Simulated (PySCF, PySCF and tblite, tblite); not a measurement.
# C₃H₁₂N₂Si₂: a path driven as a shift of bonds, and NMR exchange, part 2 of 3

PySCF and tblite. Atoms count from 0. The steps go on from the part before.

### Step 10. Shieldings, start: PBE/pcSseg-1

The job: settings as JSON, then the geometry in Å.

```
{"job": {"kind": "nmr", "xc": "PBE", "basis": "pcSseg-1", "pop": false}, "charge": 0, "multiplicity": 1}
C     -2.537658     1.177502     0.141537
C     -2.098912    -0.044826     0.390990
C     -1.448172    -0.926496    -0.608213
Si     0.444161    -0.924494    -0.367130
N      0.769687    -1.717981     1.131168
N      0.970865     0.718783    -0.255853
Si     2.543497     1.321302     0.117100
H     -2.488593     1.603951    -0.848214
H     -2.975525     1.797902     0.905304
H     -2.159535    -0.445434     1.394317
H     -1.816363    -1.945838    -0.506335
H     -1.679854    -0.588480    -1.616680
H      1.103701    -1.518409    -1.541903
H      1.692227    -1.618838     1.522714
H      0.431947    -2.655238     1.278541
H      0.221430     1.386688    -0.168472
H      2.838290     1.287670     1.557568
H      2.584112     2.702587    -0.364644
H      3.494884     0.457064    -0.580785
```

Log:

```text
coarse grid: 16072 points
cycle   1  E = -809.1994122573  dE =  5.000e-01  |g| = 8.848e-01  |ddm| = 3.939e+00
cycle   2  E = -808.7751081993  dE =  4.243e-01  |g| = 1.584e+00  |ddm| = 2.669e+00
cycle   3  E = -809.3710827498  dE = -5.960e-01  |g| = 1.888e-01  |ddm| = 2.146e+00
cycle   4  E = -809.3792055875  dE = -8.123e-03  |g| = 7.316e-02  |ddm| = 2.522e-01
cycle   5  E = -809.3803562355  dE = -1.151e-03  |g| = 2.706e-02  |ddm| = 9.116e-02
cycle   6  E = -809.3804989270  dE = -1.427e-04  |g| = 1.429e-02  |ddm| = 3.520e-02
cycle   7  E = -809.3805521604  dE = -5.323e-05  |g| = 2.932e-03  |ddm| = 1.413e-02
cycle   8  E = -809.3805539603  dE = -1.800e-06  |g| = 1.111e-03  |ddm| = 3.341e-03
final grid: 143928 points
cycle   9  E = -809.4277792717  dE = -2.073e-05  |g| = 1.545e-02  |ddm| = 3.770e-02
cycle  10  E = -809.4276704665  dE =  1.088e-04  |g| = 2.650e-02  |ddm| = 3.830e-02
cycle  11  E = -809.4278340927  dE = -1.636e-04  |g| = 2.781e-03  |ddm| = 2.622e-02
cycle  12  E = -809.4278357842  dE = -1.692e-06  |g| = 5.727e-04  |ddm| = 2.849e-03
cycle  13  E = -809.4278358586  dE = -7.437e-08  |g| = 1.369e-04  |ddm| = 7.236e-04
cycle  14  E = -809.4278358626  dE = -3.987e-09  |g| = 4.678e-05  |ddm| = 1.759e-04
cycle  15  E = -809.4278358630  dE = -4.529e-10  |g| = 1.120e-05  |ddm| = 5.659e-05
converged SCF energy = -809.4278358630

GIAO shielding tensors (ppm)
atom      isotropic    diamagn.    paramagn.     s11        s22        s33       span
  0 C       67.075     254.916    -187.841    -36.983     86.284    151.925    188.908
  1 C       39.267     257.709    -218.442    -76.661     33.715    160.748    237.409
  2 C      152.911     255.378    -102.467    135.356    151.522    171.856     36.499
  3 Si     359.611     883.269    -523.658    325.663    367.520    385.651     59.987
  4 N      235.485     317.545     -82.060    206.522    237.297    262.636     56.114
  5 N      247.788     327.609     -79.821    216.037    248.064    279.262     63.224
  6 Si     397.629     881.423    -483.795    352.252    375.174    465.460    113.208
  7 H       26.546      32.645      -6.099     22.580     26.271     30.788      8.208
  8 H       26.433      30.175      -3.742     23.219     25.841     30.238      7.018
  9 H       25.227      32.708      -7.481     22.645     24.585     28.452      5.807
 10 H       29.764      31.252      -1.488     26.778     27.899     34.615      7.837
 11 H       30.103      33.049      -2.946     26.814     28.539     34.956      8.142
 12 H       26.011      30.802      -4.791     22.671     24.040     31.324      8.653
 13 H       31.204      32.217      -1.013     23.677     28.997     40.937     17.260
 14 H       31.411      31.589      -0.178     24.584     27.175     42.474     17.890
 15 H       31.144      37.340      -6.196     21.393     30.123     41.916     20.523
 16 H       26.622      29.737      -3.114     22.521     24.954     32.392      9.871
 17 H       26.712      29.064      -2.352     22.868     24.894     32.373      9.505
 18 H       26.792      29.413      -2.621     23.551     25.168     31.657      8.107
```

Run time: 33 s. Hardware: 1 thread of Arm Neoverse V2, shared host; peak memory 0.72 GiB.

This run: HOMO -5.79 eV, LUMO -0.69 eV; dipole 1.13 D.

### Step 11. Shieldings, saddle of leg 1: PBE/pcSseg-1

The job: settings as JSON, then the geometry in Å.

```
{"job": {"kind": "nmr", "xc": "PBE", "basis": "pcSseg-1", "pop": false}, "charge": 0, "multiplicity": 1}
C     -2.024444     0.867170    -0.644236
C     -2.054682    -0.416605    -0.099921
C     -1.397624    -0.763866     1.087274
Si    -0.062826    -0.186426    -0.621761
N      0.605867    -1.781559    -0.637948
N      0.812031     1.028676     0.243007
Si     2.515702     0.995039     0.474923
H     -1.972292     1.713750     0.019698
H     -2.536454     1.047680    -1.572933
H     -2.417865    -1.218056    -0.727067
H     -1.315423    -0.020324     1.864229
H     -1.493949    -1.776536     1.442496
H      0.069134     0.068614    -2.077923
H      1.417928    -1.951602    -1.206658
H      0.629012    -2.351669     0.192863
H      0.299323     1.774663     0.676962
H      2.918208    -0.000776     1.476654
H      2.891102     2.336812     0.919061
H      3.117252     0.635013    -0.808720
```

Log:

```text
coarse grid: 16072 points
cycle   1  E = -809.1330576797  dE =  6.765e-01  |g| = 8.779e-01  |ddm| = 4.009e+00
cycle   2  E = -808.7460737063  dE =  3.870e-01  |g| = 1.538e+00  |ddm| = 2.681e+00
cycle   3  E = -809.2981607334  dE = -5.521e-01  |g| = 2.044e-01  |ddm| = 2.149e+00
cycle   4  E = -809.3078318478  dE = -9.671e-03  |g| = 7.332e-02  |ddm| = 3.042e-01
cycle   5  E = -809.3085827398  dE = -7.509e-04  |g| = 5.072e-02  |ddm| = 1.428e-01
cycle   6  E = -809.3092476364  dE = -6.649e-04  |g| = 1.851e-02  |ddm| = 8.378e-02
cycle   7  E = -809.3093482886  dE = -1.007e-04  |g| = 4.345e-03  |ddm| = 2.771e-02
cycle   8  E = -809.3093524525  dE = -4.164e-06  |g| = 1.372e-03  |ddm| = 5.271e-03
final grid: 143928 points
cycle   9  E = -809.3558549600  dE = -3.463e-05  |g| = 1.620e-02  |ddm| = 4.911e-02
cycle  10  E = -809.3557375714  dE =  1.174e-04  |g| = 2.767e-02  |ddm| = 4.282e-02
cycle  11  E = -809.3559139741  dE = -1.764e-04  |g| = 3.135e-03  |ddm| = 2.971e-02
cycle  12  E = -809.3559160875  dE = -2.113e-06  |g| = 8.370e-04  |ddm| = 3.823e-03
cycle  13  E = -809.3559162104  dE = -1.229e-07  |g| = 4.737e-04  |ddm| = 1.490e-03
cycle  14  E = -809.3559162758  dE = -6.536e-08  |g| = 9.913e-05  |ddm| = 7.076e-04
cycle  15  E = -809.3559162783  dE = -2.487e-09  |g| = 3.397e-05  |ddm| = 1.387e-04
cycle  16  E = -809.3559162785  dE = -2.358e-10  |g| = 1.169e-05  |ddm| = 4.019e-05
converged SCF energy = -809.3559162785

GIAO shielding tensors (ppm)
atom      isotropic    diamagn.    paramagn.     s11        s22        s33       span
  0 C      104.412     260.519    -156.107     53.959    103.679    155.598    101.639
  1 C       32.335     260.391    -228.057    -79.598     14.527    162.075    241.673
  2 C      110.161     260.554    -150.393     60.359    111.750    158.375     98.016
  3 Si     453.132     878.105    -424.973    354.264    398.812    606.320    252.056
  4 N      192.075     320.243    -128.168    138.294    204.189    233.744     95.450
  5 N      263.698     325.865     -62.167    198.616    233.750    358.728    160.113
  6 Si     396.832     881.149    -484.317    347.187    383.852    459.456    112.270
  7 H       27.604      34.381      -6.777     25.407     25.506     31.897      6.490
  8 H       28.341      32.129      -3.788     26.016     27.136     31.871      5.854
  9 H       23.589      31.526      -7.937     18.888     24.983     26.897      8.009
 10 H       27.654      34.787      -7.133     25.583     25.764     31.615      6.032
 11 H       28.248      33.539      -5.291     25.946     27.018     31.781      5.835
 12 H       25.326      30.346      -5.020     22.222     24.165     29.592      7.370
 13 H       30.898      32.115      -1.217     24.907     27.385     40.402     15.495
 14 H       31.492      34.088      -2.596     27.152     27.944     39.379     12.227
 15 H       31.928      35.425      -3.497     22.300     29.983     43.502     21.202
 16 H       26.608      29.778      -3.170     22.759     24.980     32.085      9.326
 17 H       26.810      28.805      -1.995     23.444     24.988     31.999      8.555
 18 H       26.791      29.543      -2.752     23.345     25.072     31.956      8.610
```

Wall time 37 s (1 thread of Arm Neoverse V2, shared host); peak memory 0.72 GiB.

This run: HOMO -4.79 eV, LUMO -1.66 eV; dipole 1.16 D.

### Step 12. Shieldings, end: PBE/pcSseg-1

The job: settings as JSON, then the geometry in Å.

```
{"job": {"kind": "nmr", "xc": "PBE", "basis": "pcSseg-1", "pop": false}, "charge": 0, "multiplicity": 1}
C     -1.700160     0.099396    -0.646372
C     -1.924498    -0.678958     0.596623
C     -2.185247    -0.152566     1.781590
Si     0.171011     0.200266    -1.065302
N      0.927871    -1.281189    -1.517505
N      0.947884     0.770155     0.368236
Si     2.635771     0.873714     0.721908
H     -2.105765     1.104196    -0.536819
H     -2.215577    -0.374986    -1.481265
H     -1.817776    -1.752604     0.499547
H     -2.301065     0.911696     1.913765
H     -2.307298    -0.756980     2.664469
H      0.371729     1.101342    -2.204318
H      0.605815    -1.779774    -2.329940
H      1.209338    -1.925899    -0.797560
H      0.325110     0.972725     1.133029
H      3.187654    -0.429140     1.121745
H      2.750133     1.815954     1.838342
H      3.315261     1.350069    -0.479163
```

Log:

```text
coarse grid: 16072 points
cycle   1  E = -809.2030710812  dE =  4.894e-01  |g| = 8.804e-01  |ddm| = 3.943e+00
cycle   2  E = -808.8192961851  dE =  3.838e-01  |g| = 1.536e+00  |ddm| = 2.463e+00
cycle   3  E = -809.3733073955  dE = -5.540e-01  |g| = 1.888e-01  |ddm| = 1.919e+00
cycle   4  E = -809.3814300833  dE = -8.123e-03  |g| = 6.427e-02  |ddm| = 2.370e-01
cycle   5  E = -809.3823596980  dE = -9.296e-04  |g| = 1.898e-02  |ddm| = 7.692e-02
cycle   6  E = -809.3824264608  dE = -6.676e-05  |g| = 9.134e-03  |ddm| = 2.433e-02
cycle   7  E = -809.3824452908  dE = -1.883e-05  |g| = 1.956e-03  |ddm| = 1.000e-02
cycle   8  E = -809.3824460606  dE = -7.699e-07  |g| = 9.039e-04  |ddm| = 2.423e-03
final grid: 143928 points
cycle   9  E = -809.4296973851  dE = -2.369e-05  |g| = 1.512e-02  |ddm| = 3.522e-02
cycle  10  E = -809.4296002379  dE =  9.715e-05  |g| = 2.543e-02  |ddm| = 3.539e-02
cycle  11  E = -809.4297491387  dE = -1.489e-04  |g| = 2.807e-03  |ddm| = 2.387e-02
cycle  12  E = -809.4297509228  dE = -1.784e-06  |g| = 6.919e-04  |ddm| = 3.044e-03
cycle  13  E = -809.4297510229  dE = -1.001e-07  |g| = 2.816e-04  |ddm| = 7.833e-04
cycle  14  E = -809.4297510428  dE = -1.989e-08  |g| = 6.123e-05  |ddm| = 2.584e-04
cycle  15  E = -809.4297510438  dE = -9.579e-10  |g| = 1.745e-05  |ddm| = 7.906e-05
converged SCF energy = -809.4297510438

GIAO shielding tensors (ppm)
atom      isotropic    diamagn.    paramagn.     s11        s22        s33       span
  0 C      147.589     256.520    -108.931    129.614    148.079    165.075     35.461
  1 C       39.950     258.138    -218.188    -76.155     34.878    161.127    237.281
  2 C       66.848     254.835    -187.988    -37.444     86.284    151.703    189.147
  3 Si     360.212     883.007    -522.795    324.471    354.269    401.895     77.424
  4 N      240.035     319.833     -79.798    203.403    245.251    271.450     68.048
  5 N      253.828     327.074     -73.245    233.771    243.465    284.249     50.477
  6 Si     394.504     881.067    -486.564    350.026    374.664    458.821    108.795
  7 H       29.994      33.419      -3.425     27.156     28.574     34.253      7.097
  8 H       29.817      31.553      -1.736     26.985     28.004     34.462      7.477
  9 H       25.368      33.305      -7.937     22.801     25.004     28.300      5.498
 10 H       26.589      32.727      -6.137     22.656     26.416     30.696      8.039
 11 H       26.493      30.369      -3.877     23.337     25.907     30.233      6.896
 12 H       26.315      30.587      -4.272     23.136     24.157     31.653      8.518
 13 H       31.631      31.642      -0.011     25.043     26.707     43.145     18.103
 14 H       31.107      34.283      -3.176     24.998     28.086     40.237     15.239
 15 H       31.562      37.311      -5.749     21.812     30.557     42.316     20.504
 16 H       26.660      29.690      -3.030     22.450     25.144     32.387      9.937
 17 H       26.782      29.008      -2.227     23.154     24.999     32.192      9.038
 18 H       26.644      28.806      -2.162     23.299     24.917     31.715      8.416
```

It took 34 s on 1 thread of Arm Neoverse V2, shared host; peak memory 0.72 GiB.

In short: HOMO -5.63 eV, LUMO -0.75 eV; dipole 1.50 D.

### Step 13. Kinetics and line shapes

The job: settings as JSON, then the geometry in Å.

```
{"job": {"smiles": "C=CC[SiH](N)N[SiH3]", "charge": 0, "mult": 1, "motion": "shift", "what": "1,3-shift of an allyl silane or germane", "atoms": [3, 2, 0], "drives": [{"terms": [["d", [3, 2], 1], ["d", [3, 0], -1]], "neg": true, "n": 14}], "study": "path", "level": {"kind": "nmr", "xc": "PBE", "basis": "pcSseg-1"}, "fields": [270, 300, 600], "first": 5, "seed": 55, "refine": {"xc": "PBE0", "basis": "def2-SVP"}, "kind": "path"}, "charge": 0, "multiplicity": 1}
C     -2.537658     1.177502     0.141537
C     -2.098912    -0.044826     0.390990
C     -1.448172    -0.926496    -0.608213
Si     0.444161    -0.924494    -0.367130
N      0.769687    -1.717981     1.131168
N      0.970865     0.718783    -0.255853
Si     2.543497     1.321302     0.117100
H     -2.488593     1.603951    -0.848214
H     -2.975525     1.797902     0.905304
H     -2.159535    -0.445434     1.394317
H     -1.816363    -1.945838    -0.506335
H     -1.679854    -0.588480    -1.616680
H      1.103701    -1.518409    -1.541903
H      1.692227    -1.618838     1.522714
H      0.431947    -2.655238     1.278541
H      0.221430     1.386688    -0.168472
H      2.838290     1.287670     1.557568
H      2.584112     2.702587    -0.364644
H      3.494884     0.457064    -0.580785
```

Log:

```text
stationary points (kcal/mol above the start)
  n  kind          group   xTB      DFT    lowest mode
  0  minimum      C1       0.00     0.00      36.3
  1  saddle       C1      38.41    44.63    -397.4
  2  minimum      C1       1.15    -1.15      35.6

GFN2-xTB energies: T/K, barrier G, reaction G (kcal/mol), k forward, k back (1/s)
 150.00    37.74     0.70   3.24e-43   3.41e-42
 200.00    37.87     0.64   1.71e-29   8.64e-29
 250.00    38.01     0.58   3.08e-21   9.86e-21
 298.15    38.14     0.51   6.85e-16   1.62e-15
 350.00    38.28     0.44   9.12e-12   1.71e-11
 400.00    38.41     0.36   8.58e-09   1.36e-08
 500.00    38.68     0.22    0.00013   0.000162

PBE/pcSseg-1 + D3(BJ) energies: T/K, barrier G, reaction G (kcal/mol), k forward, k back (1/s)
 150.00    43.96    -1.61   2.77e-52   1.27e-54
 200.00    44.10    -1.66   2.71e-36   4.12e-38
 250.00    44.23    -1.73   1.12e-26   3.44e-28
 298.15    44.36    -1.80   1.88e-20   9.07e-22
 350.00    44.50    -1.87   1.19e-15   8.06e-17
 400.00    44.64    -1.94   3.41e-12   2.96e-13
 500.00    44.90    -2.09   2.47e-07   3.02e-08
```

Barriers by level (kcal/mol; entropies in cal/(mol K)). Zero-point and thermal terms come from xTB in every row. ΔG‡ leaves symmetry out; the rate counts one path; effective ΔG‡, where given, is the barrier that would give that rate by Eyring's equation alone:

```
                level    ΔE‡  with zero-point    ΔH‡   ΔS‡  ΔG‡ (298 K)  ΔE of reaction  k at 298 K (1/s)  effective ΔG‡
             GFN2-xTB  38.41            37.43  36.99  -3.9        38.14            1.15           6.8e-16          38.14
PBE/pcSseg-1 + D3(BJ)  44.63            43.65  43.21  -3.9        44.36           -1.15           1.9e-20          44.36
```

Sites that the driver pairs across this motion, and where their lines would merge (no couplings; faster rotations or exchange between molecules can average them sooner):

```
nucleus        sites: shielding (ppm)  proton frequency (MHz)  spread (Hz)  coalescence (K)  lines at 298 K
    13C     C2: 152.9; C2 (end): 66.8                     600        12987        not given               –
    13C     C0: 67.1; C0 (end): 147.6                     600        12150        not given               –
     1H  H11: 30.10; H11 (end): 26.49                     600         2166        not given               –
     1H    H7: 26.55; H7 (end): 29.99                     600         2069        not given               –
     1H    H8: 26.43; H8 (end): 29.82                     600         2031        not given               –
     1H  H10: 29.76; H10 (end): 26.59                     600         1905        not given               –
   29Si  Si6: 397.6; Si6 (end): 394.5                     600          373        not given               –
    15N    N5: 247.8; N5 (end): 253.8                     600          368        not given               –
```

A dash: the driver gave no coalescence for this row (it judged the minor form too scarce).

Rows that set an atom against itself at the end compare its shielding in the two forms.

### Step 14. Shieldings, start: PBE/pcSseg-1

The job: settings as JSON, then the geometry in Å.

```
{"job": {"kind": "nmr", "xc": "PBE", "basis": "pcSseg-1", "grid": 1, "pop": false}, "charge": 0, "multiplicity": 1}
C     -2.537658     1.177502     0.141537
C     -2.098912    -0.044826     0.390990
C     -1.448172    -0.926496    -0.608213
Si     0.444161    -0.924494    -0.367130
N      0.769687    -1.717981     1.131168
N      0.970865     0.718783    -0.255853
Si     2.543497     1.321302     0.117100
H     -2.488593     1.603951    -0.848214
H     -2.975525     1.797902     0.905304
H     -2.159535    -0.445434     1.394317
H     -1.816363    -1.945838    -0.506335
H     -1.679854    -0.588480    -1.616680
H      1.103701    -1.518409    -1.541903
H      1.692227    -1.618838     1.522714
H      0.431947    -2.655238     1.278541
H      0.221430     1.386688    -0.168472
H      2.838290     1.287670     1.557568
H      2.584112     2.702587    -0.364644
H      3.494884     0.457064    -0.580785
```

Log:

```text
final grid: 68272 points
cycle   1  E = -809.2533960103  dE =  4.943e-01  |g| = 8.668e-01  |ddm| = 3.938e+00
cycle   2  E = -808.8510973998  dE =  4.023e-01  |g| = 1.547e+00  |ddm| = 2.603e+00
cycle   3  E = -809.4188503381  dE = -5.678e-01  |g| = 1.839e-01  |ddm| = 2.083e+00
cycle   4  E = -809.4265961841  dE = -7.746e-03  |g| = 7.074e-02  |ddm| = 2.468e-01
cycle   5  E = -809.4276805279  dE = -1.084e-03  |g| = 2.583e-02  |ddm| = 8.829e-02
cycle   6  E = -809.4278101251  dE = -1.296e-04  |g| = 1.372e-02  |ddm| = 3.393e-02
cycle   7  E = -809.4278592951  dE = -4.917e-05  |g| = 2.822e-03  |ddm| = 1.362e-02
cycle   8  E = -809.4278609754  dE = -1.680e-06  |g| = 1.064e-03  |ddm| = 3.222e-03
cycle   9  E = -809.4278612413  dE = -2.660e-07  |g| = 1.922e-04  |ddm| = 1.219e-03
cycle  10  E = -809.4278612503  dE = -8.944e-09  |g| = 4.980e-05  |ddm| = 2.503e-04
cycle  11  E = -809.4278612509  dE = -6.094e-10  |g| = 1.846e-05  |ddm| = 7.059e-05
converged SCF energy = -809.4278612509

GIAO shielding tensors (ppm)
atom      isotropic    diamagn.    paramagn.     s11        s22        s33       span
  0 C       67.081     254.916    -187.835    -36.972     86.291    151.925    188.897
  1 C       39.251     257.701    -218.450    -76.694     33.704    160.742    237.437
  2 C      152.907     255.378    -102.471    135.350    151.518    171.852     36.502
  3 Si     359.622     883.267    -523.645    325.687    367.527    385.652     59.965
  4 N      235.474     317.542     -82.067    206.510    237.272    262.641     56.132
  5 N      247.799     327.617     -79.818    216.043    248.097    279.257     63.214
  6 Si     397.656     881.424    -483.767    352.257    375.205    465.507    113.250
  7 H       26.547      32.646      -6.098     22.582     26.271     30.789      8.206
  8 H       26.433      30.175      -3.742     23.219     25.842     30.238      7.019
  9 H       25.227      32.706      -7.479     22.646     24.584     28.452      5.806
 10 H       29.764      31.252      -1.488     26.779     27.898     34.615      7.836
 11 H       30.103      33.048      -2.945     26.814     28.540     34.957      8.143
 12 H       26.011      30.803      -4.792     22.670     24.040     31.324      8.654
 13 H       31.204      32.216      -1.012     23.677     28.998     40.936     17.259
 14 H       31.412      31.590      -0.178     24.585     27.176     42.476     17.890
 15 H       31.145      37.342      -6.197     21.394     30.123     41.917     20.523
 16 H       26.622      29.736      -3.114     22.520     24.954     32.393      9.873
 17 H       26.711      29.063      -2.353     22.866     24.893     32.373      9.507
 18 H       26.792      29.413      -2.621     23.552     25.167     31.656      8.104
```

Run time: 24 s. Hardware: 1 thread of Arm Neoverse V2, shared host; peak memory 0.71 GiB.

This run: HOMO -5.79 eV, LUMO -0.69 eV; dipole 1.13 D.

(Part 2 of 3 ends here.)
